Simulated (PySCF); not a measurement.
**C3H6B− (SMILES [BH3-]C#CC): levels of theory compared**

Wanted: a comparison of 6 runs (HF/3-21G, PBE0/def2-SVP, TPSSh/6-311+G**, TPSSh/def2-SVPD, MP2/aug-cc-pVDZ, CCSD(T)/pcseg-1) of C3H6B−. Input form: a Python script.

Program for the calculation: PySCF 2.14.0.

### 1 The molecule

The species is C3H6B− (10 atoms), meant as a singlet with charge -1. As SMILES, `[BH3-]C#CC`. The coordinates come from a GFN2-xTB relaxation.

Bond lengths: B1–C2 1.575 Å, C2–C3 1.206 Å, C3–C4 1.465 Å, B1–H5 1.229 Å, B1–H6 1.230 Å, B1–H7 1.230 Å, C4–H8 1.097 Å, C4–H9 1.097 Å, C4–H10 1.097 Å. Some angles: B1–C2–C3 179.9°, C2–C3–C4 179.8°, C2–B1–H5 109.5°, C2–B1–H6 109.4°, C2–B1–H7 109.4°, C3–C4–H8 111.0°, C3–C4–H9 111.0°, C3–C4–H10 111.0°, H5–B1–H6 109.5°, H5–B1–H7 109.5°.

### 2 Energy and gradient at HF/3-21G (run 1)

Contents of calc.py:

```python
from pyscf import gto

mol = gto.Mole()
mol.atom = [
    ('B', (-1.410310, 1.165270, -1.089600)),
    ('C', (-0.368940, 0.300490, -0.283580)),
    ('C', (0.429520, -0.359590, 0.334010)),
    ('C', (1.402250, -1.158710, 1.082640)),
    ('H', (-2.111610, 0.427120, -1.778060)),
    ('H', (-2.120180, 1.787890, -0.301940)),
    ('H', (-0.810540, 1.956540, -1.814820)),
    ('H', (2.209230, -1.510500, 0.428490)),
    ('H', (1.855000, -0.570630, 1.890080)),
    ('H', (0.925570, -2.037890, 1.532790)),
]
mol.max_memory = 1860
mol.basis = '3-21g'
mol.spin = 0
mol.charge = -1
mol.verbose = 4
mol.build()

calc0 = mol.RHF()
calc0.conv_tol = 1e-10
calc0.kernel()
if not calc0.converged:
    calc0 = calc0.newton().run(calc0.mo_coeff, calc0.mo_occ)

etot = calc0.e_tot
print('E(%s) = %.9f' % ('HF', etot))
grad = calc0.nuc_grad_method().kernel()
calc0.analyze()
```

Started as:

```sh
OMP_NUM_THREADS=1 python calc.py
```

The log of the run:

```text
PySCF version 2.14.0

[... 81 lines left out ...]
Two-electron Energy =                  142.788584791782853
[... 6 lines left out ...]
MO #3   energy= -10.9423432397186  occ= 2
[... 4 lines left out ...]
MO #8   energy= -0.448559923252694 occ= 2
[... 4 lines left out ...]
MO #13  energy= -0.234438395683925 occ= 2
[... 4 lines left out ...]
MO #18  energy= 0.422906997585304  occ= 0
[... 4 lines left out ...]
MO #23  energy= 0.615791329476334  occ= 0
[... 4 lines left out ...]
MO #28  energy= 0.881677025124032  occ= 0
[... 4 lines left out ...]
MO #33  energy= 1.26564389914792   occ= 0
[... 4 lines left out ...]
MO #38  energy= 1.49132187067438   occ= 0
[... 4 lines left out ...]
MO #43  energy= 1.64580614652835   occ= 0
[... 4 lines left out ...]
MO #48  energy= 2.63016659516906   occ= 0
[... 26 lines left out ...]
pop of  2 C 3px           0.00505
pop of  2 C 3py           0.00498
pop of  2 C 3pz           0.00496
pop of  3 C 1s            1.99967
pop of  3 C 2s            0.98389
pop of  3 C 3s            0.00060
pop of  3 C 2px           1.07547
pop of  3 C 2py           1.08159
pop of  3 C 2pz           1.08312
pop of  3 C 3px           0.00217
pop of  3 C 3py           0.00187
pop of  3 C 3pz           0.00180
pop of  4 H 1s            1.09121
pop of  4 H 2s            0.00110
pop of  5 H 1s            1.09134
pop of  5 H 2s            0.00110
pop of  6 H 1s            1.09129
pop of  6 H 2s            0.00110
pop of  7 H 1s            0.91317
pop of  7 H 2s            0.00821
pop of  8 H 1s            0.91311
pop of  8 H 2s            0.00821
pop of  9 H 1s            0.91323
pop of  9 H 2s            0.00821
 ** Mulliken atomic charges  **
charge of    0B =     -0.42703
charge of    1C =     -0.05917
charge of    2C =     -0.24232
charge of    3C =     -0.23020
charge of    4H =     -0.09231
charge of    5H =     -0.09244
charge of    6H =     -0.09240
charge of    7H =      0.07862
charge of    8H =      0.07868
charge of    9H =      0.07856

WARN: System has nonzero charge -1; the dipole moment is origin-dependent.
Location of origin: [0. 0. 0.]

Dipole moment(X, Y, Z, Debye):  5.32285, -4.39058,  4.10537
```

Wall time 2.6 s (1 thread of Intel Xeon at 2.70GHz, shared host); peak memory 0.12 GiB.

### 3 Energy and gradient at PBE0/def2-SVP (run 2)

Contents of job.py:

```python
import pyscf.grad
from pyscf import gto, dft

molecule = gto.M(
    atom=[
    ('B', (-1.410310, 1.165270, -1.089600)),
    ('C', (-0.368940, 0.300490, -0.283580)),
    ('C', (0.429520, -0.359590, 0.334010)),
    ('C', (1.402250, -1.158710, 1.082640)),
    ('H', (-2.111610, 0.427120, -1.778060)),
    ('H', (-2.120180, 1.787890, -0.301940)),
    ('H', (-0.810540, 1.956540, -1.814820)),
    ('H', (2.209230, -1.510500, 0.428490)),
    ('H', (1.855000, -0.570630, 1.890080)),
    ('H', (0.925570, -2.037890, 1.532790)),
],
    max_memory=1860,
    charge=-1,
    spin=0,
    verbose=4,
    basis='def2-svp',
)

calc0 = dft.RKS(molecule, xc='pbe0')
calc0.grids.level = 5
calc0.conv_tol = 1e-10
calc0.kernel()
if not calc0.converged:
    calc0 = calc0.newton().run(calc0.mo_coeff, calc0.mo_occ)

e_tot = calc0.e_tot
print('E(%s) = %.9f' % ('PBE0', e_tot))
grad = calc0.Gradients().kernel()
calc0.analyze()
```

Started as:

```sh
OMP_NUM_THREADS=1 python job.py
```

The log of the run:

```text
PySCF version 2.14.0

[... 95 lines left out ...]
Two-electron Energy =                  142.631157273925822
[... 9 lines left out ...]
MO #6   energy= -0.514996892787214 occ= 2
[... 7 lines left out ...]
MO #14  energy= -0.0473688003201187 occ= 2
[... 7 lines left out ...]
MO #22  energy= 0.390369307578595  occ= 0
[... 7 lines left out ...]
MO #30  energy= 0.613589718080372  occ= 0
[... 7 lines left out ...]
MO #38  energy= 0.824133905258991  occ= 0
[... 7 lines left out ...]
MO #46  energy= 1.23194170434072   occ= 0
[... 7 lines left out ...]
MO #54  energy= 1.65343365913583   occ= 0
[... 7 lines left out ...]
MO #62  energy= 1.90991357418455   occ= 0
[... 7 lines left out ...]
MO #70  energy= 2.25425838391972   occ= 0
[... 7 lines left out ...]
MO #78  energy= 2.76161476926658   occ= 0
[... 7 lines left out ...]
MO #86  energy= 3.70783627747036   occ= 0
[... 64 lines left out ...]
pop of  5 H 2s            0.00149
pop of  5 H 2px           0.00024
pop of  5 H 2py           0.00018
pop of  5 H 2pz           0.00030
pop of  6 H 1s            1.05556
pop of  6 H 2s            0.00149
pop of  6 H 2px           0.00019
pop of  6 H 2py           0.00029
pop of  6 H 2pz           0.00024
pop of  7 H 1s            0.90182
pop of  7 H 2s            0.00664
pop of  7 H 2px           0.00051
pop of  7 H 2py           0.00016
pop of  7 H 2pz           0.00054
pop of  8 H 1s            0.90175
pop of  8 H 2s            0.00664
pop of  8 H 2px           0.00021
pop of  8 H 2py           0.00047
pop of  8 H 2pz           0.00053
pop of  9 H 1s            0.90187
pop of  9 H 2s            0.00663
pop of  9 H 2px           0.00038
pop of  9 H 2py           0.00061
pop of  9 H 2pz           0.00021
 ** Mulliken atomic charges  **
charge of    0B =     -0.54200
charge of    1C =     -0.04960
charge of    2C =     -0.22035
charge of    3C =     -0.28578
charge of    4H =     -0.05774
charge of    5H =     -0.05779
charge of    6H =     -0.05777
charge of    7H =      0.09034
charge of    8H =      0.09041
charge of    9H =      0.09029

WARN: System has nonzero charge -1; the dipole moment is origin-dependent.
Location of origin: [0. 0. 0.]

Dipole moment(X, Y, Z, Debye):  5.07298, -4.18398,  3.91343
```

It took 34 s on 1 thread of Intel Xeon at 2.70GHz, shared host; peak memory 0.86 GiB.

Run 3 isn't shown in full; the table further down has it.

### 4 Energy and forces at TPSSh/def2-SVPD (run 4)

Contents of job.py:

```python
from pyscf import gto, dft

system = gto.Mole()
system.atom = '''
B   -1.410310   1.165270  -1.089600
C   -0.368940   0.300490  -0.283580
C    0.429520  -0.359590   0.334010
C    1.402250  -1.158710   1.082640
H   -2.111610   0.427120  -1.778060
H   -2.120180   1.787890  -0.301940
H   -0.810540   1.956540  -1.814820
H    2.209230  -1.510500   0.428490
H    1.855000  -0.570630   1.890080
H    0.925570  -2.037890   1.532790
'''
system.verbose = 4
system.basis = 'def2-svpd'
system.max_memory = 1860
system.charge = -1
system.build()

mf = dft.RKS(system)
mf.xc = 'tpssh'
mf.conv_tol = 1e-10
mf.grids.level = 5
mf.kernel()
if not mf.converged:
    mf = mf.newton().run(mf.mo_coeff, mf.mo_occ)

energy = mf.e_tot
print('Final energy', energy)
grad = mf.nuc_grad_method().kernel()
mf.analyze()
```

Started as:

```sh
OMP_NUM_THREADS=1 python job.py
```

The log of the run:

```text
PySCF version 2.14.0

[... 93 lines left out ...]
Nuclear Repulsion Energy =              91.233519641052538
[... 13 lines left out ...]
MO #8   energy= -0.26343088054064  occ= 2
[... 11 lines left out ...]
MO #20  energy= 0.218100262577958  occ= 0
[... 11 lines left out ...]
MO #32  energy= 0.33189145373898   occ= 0
[... 11 lines left out ...]
MO #44  energy= 0.478257985996446  occ= 0
[... 11 lines left out ...]
MO #56  energy= 0.613153070309002  occ= 0
[... 11 lines left out ...]
MO #68  energy= 0.803911847670576  occ= 0
[... 11 lines left out ...]
MO #80  energy= 1.15535875469275   occ= 0
[... 11 lines left out ...]
MO #92  energy= 1.71304460875386   occ= 0
[... 11 lines left out ...]
MO #104 energy= 2.08920990931376   occ= 0
[... 11 lines left out ...]
MO #116 energy= 2.49375537153306   occ= 0
[... 11 lines left out ...]
MO #128 energy= 3.7805895095555    occ= 0
[... 106 lines left out ...]
pop of  7 H 1s            0.90557
pop of  7 H 2s            0.00637
pop of  7 H 2px           0.00056
pop of  7 H 2py           0.00025
pop of  7 H 2pz           0.00074
pop of  7 H 3px           0.00055
pop of  7 H 3py           0.00050
pop of  7 H 3pz           0.00022
pop of  8 H 1s            0.90551
pop of  8 H 2s            0.00637
pop of  8 H 2px           0.00036
pop of  8 H 2py           0.00070
pop of  8 H 2pz           0.00049
pop of  8 H 3px           0.00055
pop of  8 H 3py           0.00026
pop of  8 H 3pz           0.00046
pop of  9 H 1s            0.90561
pop of  9 H 2s            0.00637
pop of  9 H 2px           0.00073
pop of  9 H 2py           0.00057
pop of  9 H 2pz           0.00025
pop of  9 H 3px           0.00032
pop of  9 H 3py           0.00046
pop of  9 H 3pz           0.00049
 ** Mulliken atomic charges  **
charge of    0B =     -0.49261
charge of    1C =     -0.06235
charge of    2C =     -0.21808
charge of    3C =     -0.26815
charge of    4H =     -0.07149
charge of    5H =     -0.07155
charge of    6H =     -0.07153
charge of    7H =      0.08525
charge of    8H =      0.08531
charge of    9H =      0.08521

WARN: System has nonzero charge -1; the dipole moment is origin-dependent.
Location of origin: [0. 0. 0.]

Dipole moment(X, Y, Z, Debye):  5.10640, -4.21113,  3.93875
```

Wall time 78 s (1 thread of Intel Xeon at 2.70GHz, shared host); peak memory 1.4 GiB.

Run 5 isn't shown in full; the table further down has it.

### 5 A single-point energy at CCSD(T)/pcseg-1 (run 6)

Contents of calc.py:

```python
from pyscf import gto, scf, cc

mol = gto.M(
    atom='''
B   -1.410310   1.165270  -1.089600
C   -0.368940   0.300490  -0.283580
C    0.429520  -0.359590   0.334010
C    1.402250  -1.158710   1.082640
H   -2.111610   0.427120  -1.778060
H   -2.120180   1.787890  -0.301940
H   -0.810540   1.956540  -1.814820
H    2.209230  -1.510500   0.428490
H    1.855000  -0.570630   1.890080
H    0.925570  -2.037890   1.532790
''',
    verbose=4,
    basis='pcseg-1',
    charge=-1,
    max_memory=1860,
)

mf = scf.RHF(mol)
mf.conv_tol = 1e-10
mf.kernel()
if not mf.converged:
    mf = mf.newton().run(mf.mo_coeff, mf.mo_occ)

mycc = cc.CCSD(mf, frozen=4)
mycc.kernel()
e_t = mycc.ccsd_t()
etot = mycc.e_tot + e_t
print('E(%s) = %.9f' % ('CCSD(T)', etot))
dip = mf.dip_moment()
pop, q = mf.mulliken_pop()
```

Started as:

```sh
OMP_NUM_THREADS=1 python calc.py
```

The log of the run:

```text
PySCF version 2.14.0

[... 64 lines left out ...]
converged SCF energy = -141.689060187568
[... 12 lines left out ...]
Init t2, MP2 energy = -142.195349800443  E_corr(MP2) -0.506289612875689
[... 11 lines left out ...]
CCSD converged
[... 4 lines left out ...]
WARN: System has nonzero charge -1; the dipole moment is origin-dependent.
[... 2 lines left out ...]
Dipole moment(X, Y, Z, Debye):  5.36179, -4.42223,  4.13473
[... 58 lines left out ...]
pop of  4 H 2s            0.44533
pop of  4 H 2px           0.00260
pop of  4 H 2py           0.00269
pop of  4 H 2pz           0.00259
pop of  5 H 1s            0.78538
pop of  5 H 2s            0.44563
pop of  5 H 2px           0.00264
pop of  5 H 2py           0.00227
pop of  5 H 2pz           0.00296
pop of  6 H 1s            0.78541
pop of  6 H 2s            0.44555
pop of  6 H 2px           0.00201
pop of  6 H 2py           0.00310
pop of  6 H 2pz           0.00277
pop of  7 H 1s            0.78433
pop of  7 H 2s            0.10493
pop of  7 H 2px           0.00857
pop of  7 H 2py           0.00376
pop of  7 H 2pz           0.00696
pop of  8 H 1s            0.78435
pop of  8 H 2s            0.10495
pop of  8 H 2px           0.00442
pop of  8 H 2py           0.00615
pop of  8 H 2pz           0.00872
pop of  9 H 1s            0.78440
pop of  9 H 2s            0.10506
pop of  9 H 2px           0.00495
pop of  9 H 2py           0.00983
pop of  9 H 2pz           0.00451
 ** Mulliken atomic charges  **
charge of    0B =      0.13886
charge of    1C =     -0.30844
charge of    2C =     -0.35210
charge of    3C =     -0.03593
charge of    4H =     -0.23879
charge of    5H =     -0.23889
charge of    6H =     -0.23884
charge of    7H =      0.09146
charge of    8H =      0.09141
charge of    9H =      0.09126
```

Wall time 23 s (1 thread of Intel Xeon at 2.70GHz, shared host); peak memory 0.43 GiB.

### 6 The series

| run | level | integration grid | frozen core orbitals | energy (Eh) | HOMO energy (eV) | LUMO energy (eV) | HOMO–LUMO gap (eV) | wall time |
| --- | --- | --- | --- | --- | --- | --- | --- | --- |
| 1 | HF/3-21G | – | – | -140.931227 | -3.92 | 11.19 | 15.11 | 2.6 s |
| 2 | PBE0/def2-SVP | 5 | – | -142.453632 | -1.29 | 5.71 | 6.99 | 34 s |
| 3 | TPSSh/6-311+G** | 5 | – | -142.808065 | -0.96 | 3.18 | 4.13 | 83 s |
| 4 | TPSSh/def2-SVPD | 5 | – | -142.674947 | -0.93 | 3.83 | 4.75 | 78 s |
| 5 | MP2/aug-cc-pVDZ | – | 4 | -142.271081 | -4.27 | 3.26 | 7.53 | 77 s |
| 6 | CCSD(T)/pcseg-1 | – | 4 | -142.256165 | -4.27 | 7.88 | 12.15 | 23 s |

### 7 Results

| quantity | value |
| --- | --- |
| run 6: total energy | -142.25617 Eh |
| run 6: HOMO energy (Hartree–Fock orbitals) | -4.27 eV |
| run 6: LUMO energy (Hartree–Fock orbitals) | 7.88 eV |
| run 6: HOMO–LUMO gap (to an unbound level, set by the basis) | 12.15 eV |
| run 6: correlation energy (4 core orbitals frozen) | -567.1 mEh |
| run 6: (T) correction | -19.91 mEh |
| run 6: T1 diagnostic | 0.012 |

Over runs 1, 2, 3, 4 the HOMO–LUMO gap runs from 4.13 eV (TPSSh/6-311+G**) to 15.11 eV (HF/3-21G). The two ends differ in method and basis. The empty levels of an anion lie above zero and hang on the basis. Totals of different functionals can't be ranked against each other. All runs together took 5 min, the longest 83 s.
